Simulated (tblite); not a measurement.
# C2H6OSi2 (SMILES [SiH3]C1=C[SiH2]O1) at GFN1-xTB

What is the vertical ionisation energy of C2H6OSi2 at GFN1-xTB? 

The results are computed with tblite 0.8.0.

23 further runs of the same task are left out: 23 set aside as unsound or not needed.

**1. The molecule**

C2H6OSi2: 11 atoms, total charge 0, spin state singlet. SMILES: `[SiH3]C1=C[SiH2]O1`. The shape is that of a PBE0-D4/def2-TZVP optimisation.

Bond lengths: Si1–C2 1.878 Å, C2–C3 1.350 Å, C3–Si4 1.831 Å, C2–O5 1.399 Å, Si4–O5 1.707 Å, Si1–H6 1.484 Å, Si1–H7 1.484 Å, Si1–H8 1.484 Å, C3–H9 1.077 Å, Si4–H10 1.484 Å, Si4–H11 1.484 Å. Some angles: Si1–C2–C3 132.4°, Si1–C2–O5 118.0°, C3–C2–O5 109.6°, C2–C3–Si4 84.1°, C3–Si4–O5 78.8°, C2–O5–Si4 87.5°, C2–Si1–H6 109.6°, C2–Si1–H7 109.6°, C2–Si1–H8 107.7°, C2–C3–H9 128.1°.

**2. Energy and gradient at GFN1-xTB**

job.py reads:

```python
import json
import numpy as np
from tblite.interface import Calculator

symbols = ["Si", "C", "C", "Si", "O", "H", "H", "H", "H", "H", "H"]
numbers = np.array([14, 6, 6, 14, 8, 1, 1, 1, 1, 1, 1])
positions = np.array([  # bohr
    [-3.487490, 0.813338, 1.178433],
    [-0.209004, 0.056503, 0.049889],
    [1.715871, -1.240794, 1.107002],
    [3.380720, -0.457881, -1.823208],
    [0.521186, 0.943540, -2.331733],
    [-3.818759, 3.595771, 1.305423],
    [-5.366444, -0.266262, -0.602823],
    [-3.795893, -0.320875, 3.724083],
    [1.764626, -2.160524, 2.922084],
    [5.485308, 1.394240, -1.789004],
    [3.933276, -2.464959, -3.701407],
])

tb = Calculator("GFN1-xTB", numbers, positions, charge=0, uhf=0)
tb.set("verbosity", 0)
tb.set("accuracy", 0.1)
tb.add("spin-polarization", 1.0)
wfn = tb.singlepoint()

print(f"total energy: {wfn.get('energy') * 2625.4996:.8f} kJ/mol")
eps = np.atleast_2d(wfn.get("orbital-energies")) * 27.211386
occ = np.atleast_2d(wfn.get("orbital-occupations"))
filled = occ.sum(axis=0) if eps.shape[0] == 1 else occ[0]
homo = np.nonzero(filled > 0.5)[0].max()
print(f"HOMO {eps[0, homo]:.4f} eV")
if homo + 1 < eps.shape[1]:
    print(f"LUMO {eps[0, homo + 1]:.4f} eV, gap {eps[0, homo + 1] - eps[0, homo]:.4f} eV")
mu = wfn.get("dipole") * 2.541746
print(f"Dipole moment: {np.linalg.norm(mu):.4f} D, components " + " ".join(f"{c:.4f}" for c in mu))
q = wfn.get("charges")
g = wfn.get("gradient")
print("atom     charge      dE/dx        dE/dy        dE/dz   (Eh/bohr)")
for i, s in enumerate(symbols):
    print(f"{s:<2}{i + 1:<3} {q[i]:9.4f} {g[i, 0]:12.7f} {g[i, 1]:12.7f} {g[i, 2]:12.7f}")
print(f"gradient norm {np.linalg.norm(g):.6f} Eh/bohr")
out = {k: np.asarray(wfn.get(k)).tolist() for k in ("energy", "gradient", "charges", "dipole", "orbital-energies", "orbital-occupations")}
out.update(symbols=symbols, positions=(positions * 0.529177210903).tolist())
json.dump(out, open("results.json", "w"))
```

Run with:

```console
$ python job.py
```

Log:

```text
total energy: -41694.56277250 kJ/mol
HOMO -11.3886 eV
LUMO -7.7515 eV, gap 3.6371 eV
Dipole moment: 1.4341 D, components 0.6322 -0.7662 1.0345
atom     charge      dE/dx        dE/dy        dE/dz   (Eh/bohr)
Si1      0.2539    0.0072018   -0.0036647    0.0016171
C 2      0.2134    0.0240739   -0.0005351   -0.0184384
C 3     -0.1733   -0.0151830    0.0143500   -0.0166243
Si4      0.4078   -0.0152145   -0.0068684    0.0262404
O 5     -0.4309   -0.0109035   -0.0033955    0.0156805
H 6     -0.0625   -0.0004503    0.0101304    0.0005548
H 7     -0.0626   -0.0062950   -0.0044385   -0.0066583
H 8     -0.0756   -0.0006095   -0.0040246    0.0086468
H 9      0.0353    0.0038771   -0.0005987   -0.0019576
H 10    -0.0527    0.0099615    0.0075045   -0.0005726
H 11    -0.0527    0.0035415   -0.0084594   -0.0084884
gradient norm 0.060609 Eh/bohr
```

Run time: 0.29 s. Hardware: 1 thread of Intel Xeon at 2.50GHz (Skylake/Cascade Lake), shared host.

**3. The doublet cation, same level**

xtb_job.py reads:

```python
"""GFN1-xTB energy and gradient with ASE"""
import json
import numpy as np
from ase import Atoms
from tblite.ase import TBLite
from ase.units import kJ, mol as mol_
from ase.units import Debye

molecule = Atoms(
    symbols=["Si", "C", "C", "Si", "O", "H", "H", "H", "H", "H", "H"],
    positions=[
        [-1.845500, 0.430400, 0.623600],
        [-0.110600, 0.029900, 0.026400],
        [0.908000, -0.656600, 0.585800],
        [1.789000, -0.242300, -0.964800],
        [0.275800, 0.499300, -1.233900],
        [-2.020800, 1.902800, 0.690800],
        [-2.839800, -0.140900, -0.319000],
        [-2.008700, -0.169800, 1.970700],
        [0.933800, -1.143300, 1.546300],
        [2.902700, 0.737800, -0.946700],
        [2.081400, -1.304400, -1.958700],
    ],
)
start = molecule.get_positions()

molecule.calc = TBLite(
    method="GFN1-xTB",
    charge=1,
    multiplicity=2,
    accuracy=0.1,
    spin_polarization=1.0,
    verbosity=0,
)
print(f"E: {molecule.get_potential_energy() / (kJ / mol_):.6f} kJ/mol")
print(f"Dipole: {np.linalg.norm(molecule.get_dipole_moment()) / Debye:.4f} D")
for a, q in zip(molecule, molecule.get_charges()):
    print(f"{a.symbol}{a.index + 1} {q:+.4f}")
print("Forces (eV/angstrom):")
for a, F in zip(molecule, molecule.get_forces()):
    print(f"{a.symbol:<2} {F[0]:11.6f} {F[1]:11.6f} {F[2]:11.6f}")
json.dump(dict(energy=molecule.get_potential_energy(), forces=molecule.get_forces().tolist(), dipole=molecule.get_dipole_moment().tolist(), charges=molecule.get_charges().tolist(),
               symbols=molecule.get_chemical_symbols(), start=start.tolist(), final=molecule.positions.tolist()), open("results.json", "w"))
```

Run with:

```console
$ python xtb_job.py
```

Log:

```text
E: -40345.040312 kJ/mol
Dipole: 2.7239 D
Si1 +0.4395
C2 +0.2780
C3 -0.0424
Si4 +0.5709
O5 -0.3768
H6 -0.0030
H7 -0.0030
H8 -0.0376
H9 +0.0986
H10 +0.0379
H11 +0.0379
Forces (eV/angstrom):
Si   -1.624468    0.414443    0.477727
C     2.329012   -0.346349   -1.188964
C    -1.309666   -0.594365    2.259858
Si    1.089134    0.707659   -2.312921
O    -0.550853    0.110936    0.222505
H     0.294482   -0.372177   -0.076513
H     0.461749    0.044057    0.129742
H     0.144483    0.130343   -0.381306
H     0.113980   -0.090156    0.090430
H    -0.561612   -0.220207    0.281563
H    -0.386240    0.215814    0.497878
```

Wall time 0.43 s (1 thread of Intel Xeon at 2.50GHz (Skylake/Cascade Lake), shared host).

**4. What came out**

Level: GFN1-xTB.

| quantity | value |
| --- | --- |
| singlet C2H6OSi2: total energy | -15.88062 Eh |
| singlet C2H6OSi2: dipole moment | 1.43 D |
| singlet C2H6OSi2: HOMO energy | -11.39 eV |
| singlet C2H6OSi2: LUMO energy | -7.75 eV |
| singlet C2H6OSi2: HOMO–LUMO gap | 3.64 eV |
| singlet C2H6OSi2: largest force on an atom | 1.599 eV/Å |
| doublet cation: total energy | -15.36661 Eh |
| doublet cation: largest force on an atom | 2.679 eV/Å |
| vertical ionisation energy (to the doublet cation) | 13.987 eV |

What this shows: Removing an electron at fixed nuclei costs 13.99 eV (323 kcal/mol). The largest force (singlet C2H6OSi2) is 1.60 eV/Å: the shape isn't a stationary point for this species at this level. xTB total energies overstate such differences by several eV unless an empirical shift is taken off; none is applied here. Mulliken charges (doublet cation) run from -0.38 on O5 to +0.57 on Si4.
